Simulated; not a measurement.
# AlFH4O2Si: molecular dynamics

The plan is to follow the molecule's vibrations and see whether its bonds hold. The start is relaxed first. Runs: 150 steps of 1 fs at constant energy, with velocities drawn for 300 K; 150 steps of 0.5 fs at constant energy, with velocities drawn for 300 K.

All numbers below are computed with an electronic-structure code (RHF/STO-3G).

## Step 1: Starting point

Bond lengths: Al1–O2 1.780 Å, O2–Si3 1.680 Å, Si3–H4 1.460 Å, Si3–H5 1.460 Å, Si3–H6 1.460 Å, Al1–F7 1.690 Å, Al1–O8 1.780 Å, O8–H9 1.010 Å. Angles: Al1–O2–Si3 125.0°, O2–Al1–F7 120.0°, O2–Al1–O8 120.0°, F7–Al1–O8 120.0°, O2–Si3–H4 109.5°, O2–Si3–H5 109.5°, O2–Si3–H6 109.5°, H4–Si3–H5 109.4°, H4–Si3–H6 109.4°, H5–Si3–H6 109.4°, Al1–O8–H9 109.5°.

Structure file:

```xyz
9

Al    0.0000    0.0000    0.0000
O     0.0000    0.0000    1.7800
Si   -1.3147   -0.4067    2.7436
H    -2.2390   -1.2403    1.9804
H    -0.8506   -1.1432    3.9157
H    -1.9987    0.8095    3.1733
F     1.4635    0.0000   -0.8450
O    -1.5415    0.0000   -0.8900
H    -2.0512   -0.8467   -0.6815
```

## Step 2: Relaxing the start

Input file input.yaml:

```yaml
crystal:
  periodic: [false, false, false]
  atoms:
    - { symbol: Al, position_ang: [0.0, 0.0, 0.0] }
    - { symbol: O, position_ang: [0.0, 0.0, 1.78] }
    - { symbol: Si, position_ang: [-1.3147, -0.4067, 2.7436] }
    - { symbol: H, position_ang: [-2.239, -1.2403, 1.9804] }
    - { symbol: H, position_ang: [-0.8506, -1.1432, 3.9157] }
    - { symbol: H, position_ang: [-1.9987, 0.8095, 3.1733] }
    - { symbol: F, position_ang: [1.4635, 0.0, -0.845] }
    - { symbol: O, position_ang: [-1.5415, 0.0, -0.89] }
    - { symbol: H, position_ang: [-2.0512, -0.8467, -0.6815] }
basis:
  gaussian: { orbitals: STO-3G }
hamiltonian:
  xc: hf
relax:
  f_tol: 0.02
  max_steps: 40
```

On the command line:

```
dft run input.yaml --threads 1 --pin off --max-ram 2048MiB --backend cpu --events-out ev --progress --plain --runs-dir out
```

The log of the run, cut to the lines that bear on the results:

```text
Warning: RAYON_NUM_THREADS=1 ignored (pool sized by the plan → 1); use --threads N
[...]
Functional definition: HF
[...]
502 factors; integrals over basis functions are off by at most 2.0e-5 eV
[...]
mean field -21028.56306596 eV, -772.7854390019 hartree, gradient 7.7e-5 eV, S^2 0.000000; 0 other end points of the search recorded, 0 dependent functions left out
[...]
reference -21028.56306596 eV, -772.7854390019 hartree; 28, 28 occupied and 9, 9 virtual orbitals, 502 factors
relax step   1: F+E_penalty+E_count = -21028.56306596 eV  Δ(F+E_penalty+E_count) = +0.000e0 eV  max|allowed force component| = 3.433e0 eV/Å  Δτ_max = 0.0000 Å  (24 SCF iters, accepted)
[...]
relax step   4: F+E_penalty+E_count = -21029.28408814 eV  Δ(F+E_penalty+E_count) = -3.529e-2 eV  max|allowed force component| = 2.314e0 eV/Å  Δτ_max = 0.2000 Å  (28 SCF iters, accepted)
[...]
relax step   7: F+E_penalty+E_count = -21029.41505910 eV  Δ(F+E_penalty+E_count) = -1.354e-2 eV  max|allowed force component| = 7.601e-2 eV/Å  Δτ_max = 0.1046 Å  (30 SCF iters, accepted)
[...]
relax step  10: F+E_penalty+E_count = -21029.41854570 eV  Δ(F+E_penalty+E_count) = -1.325e-4 eV  max|allowed force component| = 2.189e-2 eV/Å  Δτ_max = 0.0246 Å  (24 SCF iters, accepted)
[...]
relax step  11: F+E_penalty+E_count = -21029.41843609 eV  Δ(F+E_penalty+E_count) = +1.096e-4 eV  max|allowed force component| = 3.182e-2 eV/Å  Δτ_max = 0.0132 Å  (24 SCF iters, rejected (line search))
[...]
relax step  12: F+E_penalty+E_count = -21029.41863134 eV  Δ(F+E_penalty+E_count) = -8.564e-5 eV  max|allowed force component| = 5.601e-3 eV/Å  Δτ_max = 0.0066 Å  (25 SCF iters, accepted)
502 factors; integrals over basis functions are off by at most 5.6e-5 eV
[...]
mean field -21029.41863134 eV, -772.8168804500 hartree, gradient 1.6e-5 eV, S^2 0.000000; 1 other end points of the search recorded, 0 dependent functions left out
[...]
reference -21029.41863134 eV, -772.8168804500 hartree; 28, 28 occupied and 9, 9 virtual orbitals, 502 factors
Total energy: -21029.41863134 eV, -772.8168804500 hartree
Atom 0 at    -0.011110    -0.084493    -0.017622 Å, force    -0.003619     0.002933    -0.000897 eV/Å
Atom 1 at    -0.121307    -0.280257     1.597018 Å, force    -0.001545    -0.001834    -0.001914 eV/Å
Atom 2 at    -1.313044    -0.467093     2.702841 Å, force     0.002954     0.002209     0.005601 eV/Å
Atom 3 at    -2.312718    -1.374098     2.239297 Å, force     0.000967     0.000076    -0.000388 eV/Å
Atom 4 at    -0.771357    -0.975067     3.917159 Å, force    -0.000606    -0.001696    -0.000787 eV/Å
Atom 5 at    -1.956498     0.776465     2.973683 Å, force    -0.003085    -0.000447    -0.002442 eV/Å
Atom 6 at     1.417865     0.239685    -0.665673 Å, force     0.002862    -0.001439    -0.002202 eV/Å
Atom 7 at    -1.325783    -0.211723    -1.035637 Å, force     0.004435     0.000263     0.001712 eV/Å
Atom 8 at    -2.138249    -0.450819    -0.534566 Å, force    -0.002363    -0.000065     0.001316 eV/Å
Dipole moment:    -0.250605    -0.070577     0.249560 e Å
```

Wall time 23 s (1 thread of Arm Neoverse N1, shared host); peak memory 0.13 GiB.

Relaxation path:

```
step  energy from step 1 (eV)  largest force component (eV/Å)
   1                   0.0000                          3.4328
   2                  -0.5507                          1.7088
   3                  -0.6857                          1.6039
   4                  -0.7210                          2.3144
   5                  -0.8304                          0.6634
   6                  -0.8385                          0.3504
   7                  -0.8520                          0.0760
   8                  -0.8543                          0.0383
   9                  -0.8553                          0.0081
  10                  -0.8555                          0.0219
 11x                  -0.8554                          0.0318
  12                  -0.8556                          0.0056
```

Step 1 is the start. 1 step was tried and not accepted (marked x).

After: Bond lengths: Al1–O2 1.630 Å, O2–Si3 1.636 Å, Si3–H4 1.427 Å, Si3–H5 1.423 Å, Si3–H6 1.426 Å, Al1–F7 1.602 Å, Al1–O8 1.668 Å, O8–H9 0.984 Å. Angles: Al1–O2–Si3 137.1°, O2–Al1–F7 119.0°, O2–Al1–O8 122.8°, F7–Al1–O8 118.1°, O2–Si3–H4 111.3°, O2–Si3–H5 109.9°, O2–Si3–H6 110.9°, H4–Si3–H5 108.5°, H4–Si3–H6 107.4°, H5–Si3–H6 108.7°, Al1–O8–H9 111.0°.

## Step 3: Run 1

150 steps of 1 fs at constant energy, with velocities drawn for 300 K, from the relaxed start.

Input file input.yaml:

```yaml
crystal:
  periodic: [false, false, false]
  atoms:
    - { symbol: Al, position_ang: [-0.01111, -0.084493, -0.017622] }
    - { symbol: O, position_ang: [-0.121307, -0.280257, 1.597018] }
    - { symbol: Si, position_ang: [-1.313044, -0.467093, 2.702841] }
    - { symbol: H, position_ang: [-2.312718, -1.374098, 2.239297] }
    - { symbol: H, position_ang: [-0.771357, -0.975067, 3.917159] }
    - { symbol: H, position_ang: [-1.956498, 0.776465, 2.973683] }
    - { symbol: F, position_ang: [1.417865, 0.239685, -0.665673] }
    - { symbol: O, position_ang: [-1.325783, -0.211723, -1.035637] }
    - { symbol: H, position_ang: [-2.138249, -0.450819, -0.534566] }
basis:
  gaussian: { orbitals: STO-3G }
hamiltonian:
  xc: hf
md:
  timestep: 1.0
  n_steps: 150
  ensemble: nve
  temperature: 300.0
  initial_velocities: maxwell_boltzmann
  seed: 649707
```

On the command line:

```
dft run input.yaml --threads 1 --pin off --max-ram 2048MiB --backend cpu --events-out ev --progress --plain --runs-dir out
```

The log of the run, cut to the lines that bear on the results:

```text
Warning: RAYON_NUM_THREADS=1 ignored (pool sized by the plan → 1); use --threads N
[...]
[... 1 set-up line as earlier in the session ...]
[...]
509 factors; integrals over basis functions are off by at most 1.6e-5 eV
[...]
mean field -21029.41871466 eV, -772.8168835116 hartree, gradient 6.9e-5 eV, S^2 0.000000; 0 other end points of the search recorded, 0 dependent functions left out
[...]
reference -21029.41871466 eV, -772.8168835116 hartree; 28, 28 occupied and 9, 9 virtual orbitals, 509 factors
md step     0: t =     0.00 fs  T =   300.0 K  F+E_penalty+E_count = -21029.41871466 eV  E_kin = 0.271446 eV  conserved = -21029.14726866 eV  (23 SCF iters)
[...]
md step    18: t =    18.00 fs  T =   179.5 K  F+E_penalty+E_count = -21029.30800025 eV  E_kin = 0.162431 eV  conserved = -21029.14556896 eV  (24 SCF iters)
[...]
md step    36: t =    36.00 fs  T =   163.7 K  F+E_penalty+E_count = -21029.29276932 eV  E_kin = 0.148105 eV  conserved = -21029.14466386 eV  (24 SCF iters)
[...]
md step    54: t =    54.00 fs  T =   205.5 K  F+E_penalty+E_count = -21029.33115371 eV  E_kin = 0.185898 eV  conserved = -21029.14525588 eV  (24 SCF iters)
[...]
md step    72: t =    72.00 fs  T =   118.3 K  F+E_penalty+E_count = -21029.25140599 eV  E_kin = 0.107008 eV  conserved = -21029.14439828 eV  (24 SCF iters)
md step    73: t =    73.00 fs  T =   142.0 K  F+E_penalty+E_count = -21029.27342509 eV  E_kin = 0.128468 eV  conserved = -21029.14495697 eV  (24 SCF iters)
md step    74: t =    74.00 fs  T =   169.2 K  F+E_penalty+E_count = -21029.29843782 eV  E_kin = 0.153101 eV  conserved = -21029.14533660 eV  (24 SCF iters)
```

## Step 4: The log goes on: dynamics from the start

The log, continued, cut to the lines that bear on the results:

```text
md step    75: t =    75.00 fs  T =   192.5 K  F+E_penalty+E_count = -21029.31999757 eV  E_kin = 0.174159 eV  conserved = -21029.14583897 eV  (24 SCF iters)
[...]
md step    94: t =    94.00 fs  T =   125.5 K  F+E_penalty+E_count = -21029.25790498 eV  E_kin = 0.113585 eV  conserved = -21029.14432030 eV  (24 SCF iters)
[...]
md step   113: t =   113.00 fs  T =   215.0 K  F+E_penalty+E_count = -21029.33982646 eV  E_kin = 0.194569 eV  conserved = -21029.14525711 eV  (24 SCF iters)
[...]
md step   132: t =   132.00 fs  T =   166.0 K  F+E_penalty+E_count = -21029.29524897 eV  E_kin = 0.150197 eV  conserved = -21029.14505208 eV  (24 SCF iters)
[...]
md step   149: t =   149.00 fs  T =   160.3 K  F+E_penalty+E_count = -21029.29074593 eV  E_kin = 0.145030 eV  conserved = -21029.14571589 eV  (24 SCF iters)
[...]
Total energy: -21029.31219145 eV, -772.8129688561 hartree
Atom 0 at    -0.059263    -0.111458    -0.040528 Å, force    -1.170757    -0.366276     0.747871 eV/Å
Atom 1 at    -0.225941    -0.529869     1.527976 Å, force     0.640561     0.049206    -1.568815 eV/Å
Atom 2 at    -1.235439    -0.417065     2.762259 Å, force    -0.317944     0.468303     1.380815 eV/Å
Atom 3 at    -1.199804    -1.643776     3.489311 Å, force    -0.212797     0.078629     0.068178 eV/Å
Atom 4 at    -0.805408     0.655261     3.635677 Å, force    -0.339589    -0.453188    -0.300520 eV/Å
Atom 5 at    -2.574148    -0.141597     2.339479 Å, force     0.054854    -0.065158     0.079893 eV/Å
Atom 6 at     1.388944     0.240747    -0.542927 Å, force     1.234313     0.283156    -0.478179 eV/Å
Atom 7 at    -1.267720    -0.047235    -1.178610 Å, force    -0.645168    -0.063615    -0.000806 eV/Å
Atom 8 at    -2.188494    -0.234428    -0.859645 Å, force     0.756528     0.068943     0.071565 eV/Å
Dipole moment:    -0.327126    -0.050816     0.205198 e Å
```

It took 2.6 min on 1 thread of Arm Neoverse N1, shared host; peak memory 0.084 GiB.

## Step 5: What the atoms did

One step in 6; energies are changes from step 0:

```
time (fs)  T (K)  potential energy change (meV/atom)  total energy change (meV/atom)
      0.0    300                                 0.0                            0.00
      6.0    127                                17.7                            0.28
     12.0    192                                11.0                            0.11
     18.0    180                                12.3                            0.19
     24.0    169                                13.4                            0.21
     30.0    151                                15.2                            0.20
     36.0    164                                14.0                            0.29
     42.0    166                                13.6                            0.20
     48.0    114                                19.0                            0.36
     54.0    205                                 9.7                            0.22
     60.0    140                                16.4                            0.34
     66.0    148                                15.6                            0.30
     72.0    118                                18.6                            0.32
     78.0    192                                11.1                            0.28
     84.0     93                                21.2                            0.32
     90.0    170                                13.3                            0.24
     96.0    121                                18.3                            0.28
    102.0    172                                13.0                            0.17
    108.0     91                                21.3                            0.32
    114.0    237                                 6.4                            0.10
    120.0     99                                20.6                            0.31
    126.0    163                                13.9                            0.13
    132.0    166                                13.7                            0.25
    138.0    180                                12.2                            0.13
    144.0    112                                19.1                            0.25
    150.0    184                                11.8                            0.19
```

time (fs), T (K) and a bar:
```
      0.0        300 ##############################
      7.0        107 #
     13.0        196 ###############
     20.0        135 #####
     26.0        174 ###########
     33.0        115 ##
     39.0        226 ###################
     46.0        100 
     52.0        230 ####################
     59.0        142 #######
     65.0        169 ###########
     72.0        118 ###
     78.0        192 ##############
     85.0        105 #
     91.0        176 ############
     98.0        149 ########
    104.0        145 #######
    111.0        167 ##########
    117.0        188 #############
    124.0         98 
    130.0        185 #############
    137.0        168 ##########
    143.0        125 ####
    150.0        184 #############
```

Maxima of the velocity power spectrum (cm⁻¹, relative height; resolution about 440 cm⁻¹): 950 (71), 1280 (89), 2890 (19).

## Step 6: Frames from the trajectory

Positions (Å) and forces (eV/Å):

```xyz
9
time_fs=19.0 T=155 dE=0.1331
Al   -0.042   -0.092   -0.044    0.420   -0.206    2.316
O    -0.117   -0.319    1.633    0.688    0.347   -2.781
Si   -1.294   -0.460    2.737   -1.248    0.149   -0.253
H    -2.209   -1.515    2.369    0.229    0.368    0.230
H    -0.708   -0.779    3.986   -0.065    0.082    0.323
H    -2.060    0.774    2.794    0.349   -0.670    0.231
F     1.407    0.246   -0.635    0.088    0.001   -0.089
O    -1.303   -0.192   -1.122   -0.409   -0.037    0.256
H    -2.139   -0.314   -0.611   -0.051   -0.034   -0.232
9
time_fs=38.0 T=209 dE=0.0841
Al   -0.051   -0.101   -0.016   -0.172    0.175   -1.230
O    -0.153   -0.350    1.560   -0.328   -0.129    1.108
Si   -1.273   -0.451    2.745    0.925   -0.082    0.569
H    -2.068   -1.601    2.583   -0.339   -0.425   -0.045
H    -0.632   -0.497    4.027   -0.086   -0.121   -0.317
H    -2.115    0.671    2.767   -0.490    0.554   -0.166
F     1.390    0.247   -0.608    0.252    0.028   -0.116
O    -1.275   -0.169   -1.141    0.015    0.030   -0.128
H    -2.195   -0.297   -0.822    0.223   -0.031    0.326
9
time_fs=56.0 T=173 dE=0.1177
Al   -0.042   -0.099   -0.035    0.200    0.366   -1.952
O    -0.188   -0.385    1.521   -1.140   -0.372    2.626
Si   -1.271   -0.448    2.785   -0.369    0.260   -0.978
H    -2.024   -1.678    2.806    0.425    0.291   -0.147
H    -0.627   -0.302    4.041    0.250   -0.019   -0.007
H    -2.261    0.610    2.682    0.586   -0.435   -0.068
F     1.415    0.253   -0.600    0.059   -0.007    0.012
O    -1.288   -0.147   -1.168    0.682    0.051    0.500
H    -2.092   -0.391   -0.666   -0.692   -0.136    0.013
9
time_fs=75.0 T=192 dE=0.0987
Al   -0.038   -0.093   -0.073    0.926   -0.143    1.697
O    -0.258   -0.430    1.536    0.602    0.355   -1.796
Si   -1.267   -0.439    2.799   -0.275   -0.292   -0.161
H    -1.828   -1.740    2.977   -0.042    0.064    0.003
H    -0.536   -0.117    3.968   -0.028    0.193    0.275
H    -2.354    0.475    2.619    0.115    0.003    0.111
F     1.463    0.262   -0.601   -1.081   -0.235    0.312
O    -1.298   -0.134   -1.139   -0.859   -0.187   -0.344
H    -2.144   -0.472   -0.746    0.643    0.243   -0.097
9
time_fs=94.0 T=126 dE=0.1608
Al   -0.008   -0.090   -0.060   -2.568   -0.702    1.415
O    -0.312   -0.452    1.505    1.548    0.184   -2.292
Si   -1.248   -0.436    2.781    0.132    0.325    1.331
H    -1.651   -1.756    3.088   -0.241   -0.274    0.248
H    -0.530    0.130    3.897   -0.367   -0.259   -0.249
H    -2.380    0.362    2.535   -0.639    0.258    0.081
F     1.424    0.252   -0.576    1.867    0.437   -0.608
O    -1.296   -0.120   -1.132    0.892    0.231   -0.209
H    -2.086   -0.444   -0.663   -0.624   -0.199    0.283
9
time_fs=112.0 T=189 dE=0.1024
Al   -0.046   -0.097   -0.057    1.346    0.375   -0.819
O    -0.273   -0.488    1.477   -0.641   -0.048    1.480
Si   -1.252   -0.427    2.797   -0.583   -0.255   -0.511
H    -1.540   -1.761    3.262    0.149    0.435   -0.174
H    -0.639    0.304    3.841    0.267    0.086    0.201
H    -2.532    0.229    2.565    0.776   -0.395   -0.183
F     1.462    0.260   -0.573   -1.169   -0.268    0.340
O    -1.294   -0.108   -1.147   -0.830   -0.058   -0.143
H    -2.168   -0.317   -0.723    0.685    0.127   -0.191
9
time_fs=131.0 T=176 dE=0.1144
Al   -0.057   -0.102   -0.053    0.661    0.363   -1.341
O    -0.229   -0.513    1.487   -1.017   -0.166    2.114
Si   -1.250   -0.423    2.803    0.923   -0.118   -1.066
H    -1.449   -1.674    3.427    0.183   -0.443   -0.021
H    -0.759    0.461    3.800    0.143    0.199   -0.076
H    -2.531    0.011    2.405   -0.433    0.328   -0.201
F     1.438    0.253   -0.555   -0.528   -0.129    0.118
O    -1.295   -0.081   -1.194    0.779    0.080    0.407
H    -2.124   -0.220   -0.695   -0.710   -0.114    0.066
9
time_fs=150.0 T=184 dE=0.1065
Al   -0.059   -0.112   -0.041   -1.171   -0.366    0.748
O    -0.226   -0.530    1.528    0.641    0.049   -1.569
Si   -1.235   -0.417    2.762   -0.318    0.468    1.381
H    -1.200   -1.644    3.489   -0.213    0.079    0.068
H    -0.805    0.655    3.636   -0.340   -0.453   -0.300
H    -2.574   -0.142    2.340    0.055   -0.065    0.080
F     1.389    0.241   -0.543    1.234    0.283   -0.478
O    -1.268   -0.047   -1.179   -0.645   -0.064   -0.001
H    -2.188   -0.234   -0.860    0.756    0.069    0.072
```

On run 1: The temperature starts at 300 K and averages 150 K in the second half, where it ranges from 80 to 240 K; a mean near half the start is what vibrations about a minimum give, since they share energy equally between motion and strain. The total energy strays from its start by at most 0.40 meV/atom, 2.6 % of the mean kinetic energy, fair for a step of 1 fs. No bond forms or breaks.

## Step 7: Run 2

150 steps of 0.5 fs at constant energy, with velocities drawn for 300 K, starting from the last frame of an earlier run, with new velocities.

Input file input.yaml:

```yaml
crystal:
  periodic: [false, false, false]
  atoms:
    - { symbol: Al, position_ang: [-0.059263, -0.111458, -0.040528] }
    - { symbol: O, position_ang: [-0.225941, -0.529869, 1.527976] }
    - { symbol: Si, position_ang: [-1.235439, -0.417065, 2.762259] }
    - { symbol: H, position_ang: [-1.199804, -1.643776, 3.489311] }
    - { symbol: H, position_ang: [-0.805408, 0.655261, 3.635677] }
    - { symbol: H, position_ang: [-2.574148, -0.141597, 2.339479] }
    - { symbol: F, position_ang: [1.388944, 0.240747, -0.542927] }
    - { symbol: O, position_ang: [-1.26772, -0.047235, -1.17861] }
    - { symbol: H, position_ang: [-2.188494, -0.234428, -0.859645] }
basis:
  gaussian: { orbitals: STO-3G }
hamiltonian:
  xc: hf
md:
  timestep: 0.5
  n_steps: 150
  ensemble: nve
  temperature: 300.0
  initial_velocities: maxwell_boltzmann
  seed: 418643
```

On the command line:

```
dft run input.yaml --threads 1 --pin off --max-ram 2048MiB --backend cpu --events-out ev --progress --plain --runs-dir out
```

The log of the run, cut to the lines that bear on the results:

```text
Warning: RAYON_NUM_THREADS=1 ignored (pool sized by the plan → 1); use --threads N
[...]
[... 1 set-up line as earlier in the session ...]
[...]
510 factors; integrals over basis functions are off by at most 1.6e-5 eV
[...]
mean field -21029.31221351 eV, -772.8129696667 hartree, gradient 3.9e-5 eV, S^2 0.000000; 0 other end points of the search recorded, 0 dependent functions left out
[...]
reference -21029.31221351 eV, -772.8129696667 hartree; 28, 28 occupied and 9, 9 virtual orbitals, 510 factors
md step     0: t =     0.00 fs  T =   300.0 K  F+E_penalty+E_count = -21029.31221351 eV  E_kin = 0.271446 eV  conserved = -21029.04076751 eV  (28 SCF iters)
[...]
md step    18: t =     9.00 fs  T =   175.6 K  F+E_penalty+E_count = -21029.19911947 eV  E_kin = 0.158885 eV  conserved = -21029.04023457 eV  (25 SCF iters)
[...]
md step    36: t =    18.00 fs  T =   256.9 K  F+E_penalty+E_count = -21029.27334386 eV  E_kin = 0.232477 eV  conserved = -21029.04086735 eV  (25 SCF iters)
[...]
md step    54: t =    27.00 fs  T =   136.2 K  F+E_penalty+E_count = -21029.16377942 eV  E_kin = 0.123203 eV  conserved = -21029.04057651 eV  (25 SCF iters)
[...]
md step    72: t =    36.00 fs  T =   140.4 K  F+E_penalty+E_count = -21029.16743057 eV  E_kin = 0.127047 eV  conserved = -21029.04038352 eV  (25 SCF iters)
md step    73: t =    36.50 fs  T =   143.4 K  F+E_penalty+E_count = -21029.17009320 eV  E_kin = 0.129754 eV  conserved = -21029.04033961 eV  (25 SCF iters)
md step    74: t =    37.00 fs  T =   150.4 K  F+E_penalty+E_count = -21029.17650905 eV  E_kin = 0.136120 eV  conserved = -21029.04038888 eV  (25 SCF iters)
```

[end of part 1 of 2]
